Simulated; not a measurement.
# AuS: one candidate structure, part 3 of 4

Aim: relax AuS from this start, GeS type (Pnma, No. 62), and see where it ends.

DFT PBE, scalar-relativistic, plane waves, PAW.

## Step 5: Full relaxation

input.yaml

```yaml
crystal:
  lattice:
    - [7.1310938065, 0.0, 0.0]
    - [0.0, 5.0556273295, 0.0]
    - [0.0, 0.0, 4.586011554]
  atoms:
    - { symbol: S, position: [0.8833979093, 0.25, 0.5999404233] }
    - { symbol: S, position: [0.1166020907, 0.75, 0.4000595767] }
    - { symbol: S, position: [0.6166020907, 0.75, 0.0999404233] }
    - { symbol: S, position: [0.3833979093, 0.25, 0.9000595767] }
    - { symbol: Au, position: [0.1445072748, 0.25, 0.2707988462] }
    - { symbol: Au, position: [0.8554927252, 0.75, 0.7292011538] }
    - { symbol: Au, position: [0.3554927252, 0.75, 0.7707988462] }
    - { symbol: Au, position: [0.6445072748, 0.25, 0.2292011538] }
basis:
  ecutwfc: 420
kpoints:
  mp_grid: { grid: [6, 8, 8] }
hamiltonian:
  xc: pbe
scf:
  occupations: { method: gaussian, width: 0.1 }
output:
  forces: true
  stress: true
  eigenvalues: true
relax:
  adjacent_minimum: "off"
  f_tol: 0.01
  max_steps: 80
  cell: { stress_tol: 0.05 }
```

Started as:

```
> dft run input.yaml --threads 1 --pin off --max-ram 2560MiB --backend cpu --events-out ev --progress --plain --runs-dir out
```

What it wrote:

```text
Warning: RAYON_NUM_THREADS=1 ignored (pool sized by the plan → 1); use --threads N
Engine: dft, aarch64-unknown-linux-gnu
Pseudopotentials: kind: paw
Pseudopotential: S, paw, valence charge 6, recommended cutoff 420 eV (normal), S.paw
Pseudopotential: Au, paw, valence charge 19, recommended cutoff 420 eV (normal), Au.paw
Functional definition: PBE
  parameter kappa = 0.804
  parameter beta = 0.06672455060314922
  exchange = pbe_x(kappa = kappa, mu = beta*pi^2/3)
  correlation = pbe_c(beta = beta)
Crystal: 8 atoms, lattice volume = 165.336 Å³
Basis set: ecut = 420 eV, 3257 PW (Γ), exchange–correlation on 96×72×64 points (8 copies of the dense FFT grid, shifted against one another)
Bands: 60, of which v1, the nominal top of the filled ones, is band 50 counted from 1 (49 counted from 0)
Symmetry: 8 space group operations
Space group: Pnma (ITA 62), of the structure as read, at distance tolerance 5.5e-5 Å
k-points: 100 of 384
Non-local potential: S, projectors of the file, l = 0: 2, l = 1: 2, l = 2: 2
Non-local potential: Au, projectors of the file, l = 0: 3, l = 1: 2, l = 2: 2, l = 3: 1
PAW form: soft (Blöchl's): semilocal exchange-correlation on the pseudo side does not see the compensation charge
PAW one-centre angular grid: S, 110 points (default); XC on 64 Gauss nodes
PAW one-centre angular grid: Au, 590 points (default); XC on 64 Gauss nodes
Initial density: superposition of atomic densities (neutral atoms: chi_scale 0, normalization atom), corrected by the library's trained network
Initial wavefunctions: pseudopotential atomic-orbital guess
Functional: x = pbe(κ = 0.804, μ = 0.2195149727645171), c = pbe(β = 0.06672455060314922)
SCF iter   1: F=—  HF=-56205.329135 eV  |F-HF|=—  |Δ(HF+E_count)|=         —  Δρ=2.53e-3  dr2=5.90e-3  ethr=1.77e-3  ⟨swp⟩=6.4  Hψ=22379  notcnv=0  defer=93
preconditioner: auto → Kerker (q_TF=auto, 2.509 Å⁻¹)  [metal: Δε(μ)=0.006 eV  Ē_g=8.745 eV  σ=0.100 eV  W_gap=0.03  n_scr=38 (ndim 8)  ℏωp=23.8 eV  f_vac=0.005  D(μ)=2.21/eV (n_scr^D=10)]
SCF iter   2: F=—  HF=-56205.331722 eV  |F-HF|=—  |Δ(HF+E_count)|=   2.59e-3  Δρ=1.41e-3  dr2=1.99e-3  ethr=5.90e-6  ⟨swp⟩=2.4  Hψ=10857  notcnv=0  defer=114
SCF iter   3: F=—  HF=-56205.332122 eV  |F-HF|=—  |Δ(HF+E_count)|=   4.00e-4  Δρ=2.32e-4  dr2=9.19e-5  ethr=1.99e-6  ⟨swp⟩=2.0  Hψ=9012  notcnv=0  defer=114
SCF iter   4: F=—  HF=-56205.332265 eV  |F-HF|=—  |Δ(HF+E_count)|=   1.44e-4  Δρ=9.93e-5  dr2=1.67e-5  ethr=9.19e-8  ⟨swp⟩=2.0  Hψ=8673  notcnv=0  defer=114
SCF iter   5: F=—  HF=-56205.332269 eV  |F-HF|=—  |Δ(HF+E_count)|=   4.23e-6  Δρ=2.73e-5  dr2=1.42e-6  ethr=1.67e-8  ⟨swp⟩=2.0  Hψ=8631  notcnv=0  defer=114
SCF iter   6: F=—  HF=-56205.332270 eV  |F-HF|=—  |Δ(HF+E_count)|=   2.49e-7  Δρ=9.34e-6  dr2=1.95e-7  ethr=1.42e-9  ⟨swp⟩=2.0  Hψ=8697  notcnv=0  defer=114
SCF iter   7: F=-56205.332270 eV  HF=-56205.332270 eV  |F-HF|=8.32e-9  |Δ(HF+E_count)|=   9.97e-8  Δρ=2.46e-6  dr2=1.22e-8  ethr=1.00e-10  ⟨swp⟩=9.1  Hψ=24204  notcnv=0
SCF 1 converged in 7 iterations: F = -56205.332270 eV  dr2 = 1.22e-8
relax step   1: F+E_penalty+E_count = -56205.33226975 eV  Δ(F+E_penalty+E_count) = +0.000e0 eV  max|allowed force component| = 2.248e-1 eV/Å  Δτ_max = 0.0000 Å  P = +0.197 GPa  Ω = 165.336 Å³  (7 SCF iters, dr2 threshold 1.00e-7 eV, accepted)
Crystal: 8 atoms, lattice volume = 166.312 Å³
Basis set: ecut = 420 eV, 3277 PW (Γ), exchange–correlation on 96×72×64 points (8 copies of the dense FFT grid, shifted against one another)
Initial density: handed on by an earlier stage of this run
Initial wavefunctions: those handed on with the density
iter 1 solved again at ethr=1.14e-4 eV; its pass at ethr=3.10e-3 eV (dr2=1.14e-1 eV) is discarded
SCF iter   1: F=—  HF=-56205.396516 eV  |F-HF|=—  |Δ(HF+E_count)|=         —  Δρ=1.26e-2  dr2=1.14e-1  ethr=1.14e-4  ⟨swp⟩=1.8  Hψ=25621  notcnv=0
preconditioner: auto → Kerker (q_TF=auto, 2.507 Å⁻¹)  [metal: Δε(μ)=0.007 eV  Ē_g=8.720 eV  σ=0.100 eV  W_gap=0.04  n_scr=38 (ndim 8)  ℏωp=23.7 eV  f_vac=0.003  D(μ)=2.56/eV (n_scr^D=14)]
SCF iter   2: F=—  HF=-56205.380941 eV  |F-HF|=—  |Δ(HF+E_count)|=   1.56e-2  Δρ=6.98e-3  dr2=3.69e-2  ethr=1.14e-4  ⟨swp⟩=1.0  Hψ=6000  notcnv=0
SCF iter   3: F=—  HF=-56205.374293 eV  |F-HF|=—  |Δ(HF+E_count)|=   6.65e-3  Δρ=5.07e-4  dr2=3.32e-4  ethr=3.69e-5  ⟨swp⟩=2.2  Hψ=8845  notcnv=0
SCF iter   4: F=—  HF=-56205.374546 eV  |F-HF|=—  |Δ(HF+E_count)|=   2.53e-4  Δρ=1.91e-4  dr2=5.22e-5  ethr=3.32e-7  ⟨swp⟩=2.0  Hψ=10493  notcnv=0
SCF iter   5: F=—  HF=-56205.374557 eV  |F-HF|=—  |Δ(HF+E_count)|=   1.09e-5  Δρ=5.71e-5  dr2=7.53e-6  ethr=5.22e-8  ⟨swp⟩=2.5  Hψ=9536  notcnv=0
SCF iter   6: F=—  HF=-56205.374559 eV  |F-HF|=—  |Δ(HF+E_count)|=   2.34e-6  Δρ=1.87e-5  dr2=9.29e-7  ethr=7.53e-9  ⟨swp⟩=2.7  Hψ=9230  notcnv=0
SCF iter   7: F=-56205.374560 eV  HF=-56205.374559 eV  |F-HF|=2.19e-8  |Δ(HF+E_count)|=   4.84e-7  Δρ=4.62e-6  dr2=4.64e-8  ethr=8.00e-10  ⟨swp⟩=5.4  Hψ=21265  notcnv=0
SCF 2 converged in 7 iterations: F = -56205.374560 eV  dr2 = 4.64e-8
relax step   2: F+E_penalty+E_count = -56205.37455952 eV  Δ(F+E_penalty+E_count) = -4.229e-2 eV  max|allowed force component| = 6.377e-2 eV/Å  Δτ_max = 0.1054 Å  P = -0.346 GPa  Ω = 166.312 Å³  energy of the carried Pulay correction = -1.930e-4 eV  (7 SCF iters, dr2 threshold 8.00e-7 eV, accepted)
Crystal: 8 atoms, lattice volume = 165.725 Å³
iter 1 solved again at ethr=6.11e-6 eV; its pass at ethr=3.10e-3 eV (dr2=6.11e-3 eV) is discarded
SCF iter   1: F=—  HF=-56205.381279 eV  |F-HF|=—  |Δ(HF+E_count)|=         —  Δρ=2.97e-3  dr2=6.35e-3  ethr=6.11e-6  ⟨swp⟩=2.2  Hψ=23449  notcnv=0
preconditioner: auto → Kerker (q_TF=auto, 2.508 Å⁻¹)  [metal: Δε(μ)=0.011 eV  Ē_g=8.749 eV  σ=0.100 eV  W_gap=0.06  n_scr=38 (ndim 8)  ℏωp=23.8 eV  f_vac=0.004  D(μ)=2.72/eV (n_scr^D=14)]
SCF iter   2: F=—  HF=-56205.380375 eV  |F-HF|=—  |Δ(HF+E_count)|=   9.04e-4  Δρ=1.63e-3  dr2=1.97e-3  ethr=6.11e-6  ⟨swp⟩=1.0  Hψ=6000  notcnv=0
SCF iter   3: F=—  HF=-56205.379986 eV  |F-HF|=—  |Δ(HF+E_count)|=   3.89e-4  Δρ=1.33e-4  dr2=2.86e-5  ethr=1.97e-6  ⟨swp⟩=2.6  Hψ=9187  notcnv=0
SCF iter   4: F=—  HF=-56205.380338 eV  |F-HF|=—  |Δ(HF+E_count)|=   3.52e-4  Δρ=4.82e-5  dr2=3.49e-6  ethr=2.86e-8  ⟨swp⟩=2.0  Hψ=9563  notcnv=0
SCF iter   5: F=—  HF=-56205.380338 eV  |F-HF|=—  |Δ(HF+E_count)|=   4.86e-7  Δρ=1.74e-5  dr2=5.13e-7  ethr=3.49e-9  ⟨swp⟩=2.6  Hψ=10393  notcnv=0
SCF iter   6: F=-56205.380339 eV  HF=-56205.380339 eV  |F-HF|=1.59e-8  |Δ(HF+E_count)|=   1.70e-7  Δρ=4.55e-6  dr2=4.78e-8  ethr=3.18e-10  ⟨swp⟩=4.8  Hψ=19143  notcnv=0
SCF 3 converged in 6 iterations: F = -56205.380339 eV  dr2 = 4.78e-8
relax step   3: F+E_penalty+E_count = -56205.38033863 eV  Δ(F+E_penalty+E_count) = -5.779e-3 eV  max|allowed force component| = 6.357e-3 eV/Å  Δτ_max = 0.0241 Å  P = +0.079 GPa  Ω = 165.725 Å³  energy of the carried Pulay correction = -7.702e-5 eV  (6 SCF iters, dr2 threshold 3.18e-7 eV, accepted)
Crystal: 8 atoms, lattice volume = 165.982 Å³
iter 1 solved again at ethr=1.15e-7 eV; its pass at ethr=3.10e-3 eV (dr2=1.15e-4 eV) is discarded
SCF iter   1: F=—  HF=-56205.380186 eV  |F-HF|=—  |Δ(HF+E_count)|=         —  Δρ=3.32e-4  dr2=1.27e-4  ethr=1.15e-7  ⟨swp⟩=2.1  Hψ=23933  notcnv=0
preconditioner: auto → Kerker (q_TF=auto, 2.507 Å⁻¹)  [metal: Δε(μ)=0.032 eV  Ē_g=8.747 eV  σ=0.100 eV  W_gap=0.18  n_scr=38 (ndim 8)  ℏωp=23.8 eV  f_vac=0.004  D(μ)=2.72/eV (n_scr^D=14)]
SCF iter   2: F=—  HF=-56205.380173 eV  |F-HF|=—  |Δ(HF+E_count)|=   1.32e-5  Δρ=1.76e-4  dr2=2.99e-5  ethr=1.15e-7  ⟨swp⟩=2.4  Hψ=9043  notcnv=0
SCF iter   3: F=—  HF=-56205.380516 eV  |F-HF|=—  |Δ(HF+E_count)|=   3.43e-4  Δρ=3.08e-5  dr2=1.19e-6  ethr=2.99e-8  ⟨swp⟩=2.7  Hψ=10862  notcnv=0
SCF iter   4: F=—  HF=-56205.380516 eV  |F-HF|=—  |Δ(HF+E_count)|=   5.22e-8  Δρ=8.01e-6  dr2=9.28e-8  ethr=1.19e-9  ⟨swp⟩=2.2  Hψ=8833  notcnv=0
SCF iter   5: F=-56205.380516 eV  HF=-56205.380516 eV  |F-HF|=1.67e-9  |Δ(HF+E_count)|=   1.08e-8  Δρ=1.93e-6  dr2=8.26e-9  ethr=5.34e-11  ⟨swp⟩=4.1  Hψ=19450  notcnv=0
SCF 4 converged in 5 iterations: F = -56205.380516 eV  dr2 = 8.26e-9
relax step   4: F+E_penalty+E_count = -56205.38051640 eV  Δ(F+E_penalty+E_count) = -1.778e-4 eV  max|allowed force component| = 5.991e-3 eV/Å  Δτ_max = 0.0029 Å  P = -0.009 GPa  Ω = 165.982 Å³  energy of the carried Pulay correction = -1.279e-4 eV  (5 SCF iters, dr2 threshold 5.34e-8 eV, accepted)
Crystal: 8 atoms, lattice volume = 166.085 Å³
iter 1 solved again at ethr=1.48e-7 eV; its pass at ethr=3.10e-3 eV (dr2=1.48e-4 eV) is discarded
SCF iter   1: F=—  HF=-56205.380240 eV  |F-HF|=—  |Δ(HF+E_count)|=         —  Δρ=3.46e-4  dr2=1.27e-4  ethr=1.48e-7  ⟨swp⟩=2.7  Hψ=24513  notcnv=0
preconditioner: auto → Kerker (q_TF=auto, 2.507 Å⁻¹)  [metal: Δε(μ)=0.032 eV  Ē_g=8.746 eV  σ=0.100 eV  W_gap=0.17  n_scr=38 (ndim 8)  ℏωp=23.8 eV  f_vac=0.004  D(μ)=2.72/eV (n_scr^D=14)]
SCF iter   2: F=—  HF=-56205.380222 eV  |F-HF|=—  |Δ(HF+E_count)|=   1.81e-5  Δρ=1.88e-4  dr2=3.59e-5  ethr=1.27e-7  ⟨swp⟩=2.3  Hψ=8901  notcnv=0
SCF iter   3: F=—  HF=-56205.380587 eV  |F-HF|=—  |Δ(HF+E_count)|=   3.65e-4  Δρ=2.25e-5  dr2=5.36e-7  ethr=3.59e-8  ⟨swp⟩=2.1  Hψ=8988  notcnv=0
SCF iter   4: F=—  HF=-56205.380585 eV  |F-HF|=—  |Δ(HF+E_count)|=   1.40e-6  Δρ=4.36e-6  dr2=3.76e-8  ethr=5.36e-10  ⟨swp⟩=2.3  Hψ=10573  notcnv=0
SCF iter   5: F=-56205.380585 eV  HF=-56205.380585 eV  |F-HF|=2.68e-9  |Δ(HF+E_count)|=   1.39e-8  Δρ=1.43e-6  dr2=5.23e-9  ethr=1.20e-11  ⟨swp⟩=4.3  Hψ=19965  notcnv=0
SCF 5 converged in 5 iterations: F = -56205.380585 eV  dr2 = 5.23e-9
relax step   5: F+E_penalty+E_count = -56205.38058541 eV  Δ(F+E_penalty+E_count) = -6.902e-5 eV  max|allowed force component| = 3.760e-3 eV/Å  Δτ_max = 0.0031 Å  P = +0.006 GPa  Ω = 166.085 Å³  energy of the carried Pulay correction = -1.482e-4 eV  (5 SCF iters, dr2 threshold 1.20e-8 eV, accepted)
Initial wavefunctions: pseudopotential atomic-orbital guess (no wavefunctions were taken with the density)
iter 1 solved again at ethr=1.05e-7 eV; its pass at ethr=3.10e-3 eV (dr2=1.05e-4 eV) is discarded
SCF iter   1: F=—  HF=-56205.379881 eV  |F-HF|=—  |Δ(HF+E_count)|=         —  Δρ=1.48e-4  dr2=8.31e-7  ethr=1.05e-7  ⟨swp⟩=3.0  Hψ=37796  notcnv=0
preconditioner: auto → Kerker (q_TF=auto, 2.507 Å⁻¹)  [metal: Δε(μ)=0.032 eV  Ē_g=8.746 eV  σ=0.100 eV  W_gap=0.18  n_scr=38 (ndim 8)  ℏωp=23.8 eV  f_vac=0.005  D(μ)=2.72/eV (n_scr^D=14)]
SCF iter   2: F=—  HF=-56205.380612 eV  |F-HF|=—  |Δ(HF+E_count)|=   7.31e-4  Δρ=7.50e-5  dr2=2.14e-7  ethr=8.31e-10  ⟨swp⟩=2.4  Hψ=9066  notcnv=0
SCF iter   3: F=—  HF=-56205.380735 eV  |F-HF|=—  |Δ(HF+E_count)|=   1.24e-4  Δρ=9.71e-7  dr2=1.07e-9  ethr=2.14e-10  ⟨swp⟩=2.4  Hψ=8941  notcnv=0
SCF iter   4: F=—  HF=-56205.380735 eV  |F-HF|=—  |Δ(HF+E_count)|=   5.28e-9  Δρ=4.49e-7  dr2=3.76e-10  ethr=1.00e-12  ⟨swp⟩=6.1  Hψ=22556  notcnv=0
SCF iter   5: F=-56205.380735 eV  HF=-56205.380735 eV  |F-HF|=1.46e-11  |Δ(HF+E_count)|=  2.26e-10  Δρ=1.84e-7  dr2=4.31e-11  ethr=1.00e-12  ⟨swp⟩=2.3  Hψ=21198  notcnv=0
SCF 6 converged in 5 iterations: F = -56205.380735 eV  dr2 = 4.31e-11
relax step   6: F+E_penalty+E_count = -56205.38073543 eV  Δ(F+E_penalty+E_count) = -1.500e-4 eV  max|allowed force component| = 3.748e-3 eV/Å  Δτ_max = 0.0000 Å  P = +0.006 GPa  Ω = 166.085 Å³  stress off target by 3.53e-2 GPa  SCF on the basis re-selected at this cell (its energy is not comparable with the rows above)  (5 SCF iters)
basis re-selected at this cell: Δ(F+E_penalty+E_count) = -1.500e-4 eV, ΔP = -0.000 GPa vs the last step (what re-selecting the basis moved, of the pressure what is left beyond the Pulay correction that the steps carried, after the strain that the cell walked since its last selection, with what the two solves' SCF thresholds leave and, on support functions, any second-order correction that the steps lacked; it is no measure of the basis error at this ecutwfc). This SCF's stress stands 3.53e-2 GPa from its target on what of the cell is left free (relax.cell.stress_tol is 5.00e-2 GPa) and its largest allowed force component is 3.75e-3 eV/Å (relax.f_tol is 1.00e-2 eV/Å): within both
SCF converged after 5 iterations
Free energy (F): -56205.380735 eV
Harris-Foulkes:  -56205.380735 eV  (|F-HF|=1.46e-11)
Internal energy: -56205.367144 eV  (E = F + TS)
E sigma→0 (E₀):  -56205.373940 eV
Entropy (-TS):   -0.013592 eV (-1.699 meV/atom)
Fermi energy:    10.957201 eV
--- Per-component energies (eV) ---
  E_band       = -1459.995306
  E_kinetic    = 2837.248508
  E_local      = -10813.606457  (includes V_loc(G=0)·N_el)
  E_nonlocal   = 410.120327
  E_hartree    = 4507.884075
  E_xc         = -1295.999167
  E_vxc        = -1444.615142  (∫ρ·V_xc dr)
  E_paw        = -41226.630541  (= ΣΔE_a)
  E_vpaw       = -1464.916581  (= ΣTr[D̂ρ^β])
  E_aug_tail   = 0.005657  (compensation charges beyond the density's cutoff)
  E_ewald      = -10624.389544
  E_smearing   = -0.013592  (= −TS)
  E_closure    = 0.000000  (closes the sum)
  Σ components = -56205.380735   (vs F -56205.380735, Δ=0.00e0)
--- Forces (eV/Å), atoms counted from 1 ---
  atom   1  S      0.00066388     0.00000000     0.00219154
  atom   2  S     -0.00066388     0.00000000    -0.00219154
  atom   3  S     -0.00066388     0.00000000     0.00219154
  atom   4  S      0.00066388     0.00000000    -0.00219154
  atom   5  Au    -0.00173834     0.00000000    -0.00374754
  atom   6  Au     0.00173834     0.00000000     0.00374754
  atom   7  Au     0.00173834     0.00000000    -0.00374754
  atom   8  Au    -0.00173834     0.00000000     0.00374754
  max |Σ_I F_I| component: 8.67e-19 eV/Å
--- Stress (GPa, compression-positive) ---
        0.035301       0.000000       0.000000
        0.000000      -0.003537       0.000000
        0.000000       0.000000      -0.014628
  P = ⅓ Tr σ = 0.0057 GPa (0.057 kbar)
--- Band table (eV; the first three rows and the last of 100) ---
  k-point 0: bands = ["-94.5455", "-94.5454", "-94.5454", "-94.5454", "-46.2087", "-46.2064", "-46.2031", "-46.2019", "-46.0102", "-46.0081", "-46.0072", "-46.0060", "-45.7537", "-45.7527", "-45.7504", "-45.7500", "-3.5862", "-2.4316", "-2.3231", "-2.0976", "4.0573", "4.3765", "4.6442", "4.7495", "4.7737", "5.3707", "6.0738", "6.4827", "6.4911", "6.4976", "6.7293", "6.8309", "6.9484", "7.0081", "7.0165", "7.0754", "7.2371", "7.4581", "7.4733", "7.7103", "8.0083", "8.0788", "8.3577", "8.5836", "8.7655", "8.9262", "9.1422", "9.2823", "9.5338", "9.6731", "9.7608", "10.4759", "12.7592", "13.0005", "13.1189", "15.2576", "15.3722", "15.4837", "17.8146", "17.8878"]
  k-point 1: bands = ["-94.5455", "-94.5454", "-94.5454", "-94.5454", "-46.2086", "-46.2066", "-46.2031", "-46.2019", "-46.0101", "-46.0080", "-46.0073", "-46.0061", "-45.7537", "-45.7527", "-45.7504", "-45.7500", "-3.5387", "-2.4974", "-2.2769", "-2.0994", "4.1156", "4.4167", "4.6529", "4.7525", "4.8109", "5.2844", "6.1605", "6.2987", "6.4662", "6.5443", "6.5907", "6.8150", "6.8336", "6.9989", "7.0082", "7.1785", "7.2982", "7.4232", "7.4514", "7.8780", "7.8835", "8.1523", "8.2342", "8.5049", "8.7759", "8.8920", "9.1157", "9.3896", "9.5071", "9.6354", "9.7893", "10.4068", "12.6222", "12.9716", "14.0330", "14.7272", "15.1610", "15.7593", "17.5426", "18.5552"]
  k-point 2: bands = ["-94.5455", "-94.5454", "-94.5454", "-94.5454", "-46.2084", "-46.2069", "-46.2029", "-46.2020", "-46.0097", "-46.0079", "-46.0075", "-46.0064", "-45.7536", "-45.7529", "-45.7503", "-45.7500", "-3.4053", "-2.6248", "-2.2137", "-2.1049", "4.2748", "4.5337", "4.6475", "4.7657", "4.8548", "5.1218", "6.0975", "6.1224", "6.2842", "6.4045", "6.6805", "6.8011", "6.8383", "6.9921", "7.1517", "7.2035", "7.3830", "7.3878", "7.4379", "7.7815", "7.8661", "8.1841", "8.2529", "8.2730", "8.6396", "8.8326", "9.1100", "9.1366", "9.6622", "9.7340", "9.7453", "10.1065", "13.0227", "13.7253", "13.9929", "14.5031", "15.3267", "16.4316", "17.2508", "18.2087"]
  k-point 99: bands = ["-94.5454", "-94.5454", "-94.5454", "-94.5454", "-46.2051", "-46.2051", "-46.2051", "-46.2051", "-46.0079", "-46.0079", "-46.0079", "-46.0079", "-45.7517", "-45.7517", "-45.7517", "-45.7517", "-2.4284", "-2.4284", "-2.4284", "-2.4284", "4.2906", "4.2906", "4.2906", "4.2906", "5.1297", "5.1297", "5.1297", "5.1297", "6.0968", "6.0968", "6.0968", "6.0968", "6.9805", "6.9805", "6.9805", "6.9805", "7.2326", "7.2326", "7.2326", "7.2326", "7.8983", "7.8983", "7.8983", "7.8983", "9.2584", "9.2584", "9.2584", "9.2584", "11.2830", "11.2830", "11.2830", "11.2830", "14.5113", "14.5113", "14.5113", "14.5113", "16.9305", "16.9305", "16.9305", "16.9305"]
--- Relaxed structure (5 steps of the walk, 5 accepted, 1 SCFs on fresh bases) ---
  F+E_penalty+E_count = -56205.38073543 eV   max|allowed force component| = 3.748e-3 eV/Å   (the final SCF, on the basis selected at the relaxed cell)
  cell:  # Å, volume = 166.0852 Å³
    - [7.155454224299111, 0.0, 0.0]
    - [0.0, 5.095151879458644, 0.0]
    - [0.0, 0.0, 4.55550465730131]
  atoms:
    - { symbol: S, position: [0.8722213243529259, 0.25, 0.5988756927404201] }
    - { symbol: S, position: [0.12777867564707415, 0.75, 0.4011243072595799] }
    - { symbol: S, position: [0.6277786756470745, 0.75, 0.09887569274042009] }
    - { symbol: S, position: [0.3722213243529259, 0.25, 0.90112430725958] }
    - { symbol: Au, position: [0.13591469765846317, 0.25, 0.2752517101911729] }
    - { symbol: Au, position: [0.8640853023415369, 0.75, 0.7247482898088273] }
    - { symbol: Au, position: [0.3640853023415369, 0.75, 0.7752517101911728] }
    - { symbol: Au, position: [0.6359146976584633, 0.25, 0.22474828980882713] }
```

Run time: 5.3 min. Hardware: 1 thread of Arm Neoverse V2, shared host; peak memory 0.86 GiB.

Relaxation path:

```
step  energy from step 1 (eV/cell)  largest force component (eV/Å)  pressure (GPa)  volume (Å³)
   1                        0.0000                          0.2248            0.20       165.34
   2                       -0.0423                          0.0638           -0.35       166.31
   3                       -0.0481                          0.0064            0.08       165.72
   4                       -0.0482                          0.0060           -0.01       165.98
   5                       -0.0483                          0.0038            0.01       166.09
   6                       -0.0485                          0.0037            0.01       166.09
```

Step 1 is the start. Step 6 repeats the geometry before it on a plane-wave basis chosen anew for that cell, so its energy need not be comparable with the rows above.

|  | before | after | change |
| --- | --- | --- | --- |
| a (Å) | 7.131 | 7.155 | +0.3 % |
| b (Å) | 5.056 | 5.095 | +0.8 % |
| c (Å) | 4.586 | 4.556 | -0.7 % |
| volume (Å³/atom) | 20.67 | 20.76 | +0.5 % |
| shortest distance (Å) | 2.397 | 2.395 | -0.1 % |
| space group (0.01 Å) | Pnma | Pnma | same |

The run keeps the 8 symmetry operations of the start, so it could not have lowered the symmetry.

(Part 3 of 4 ends here.)
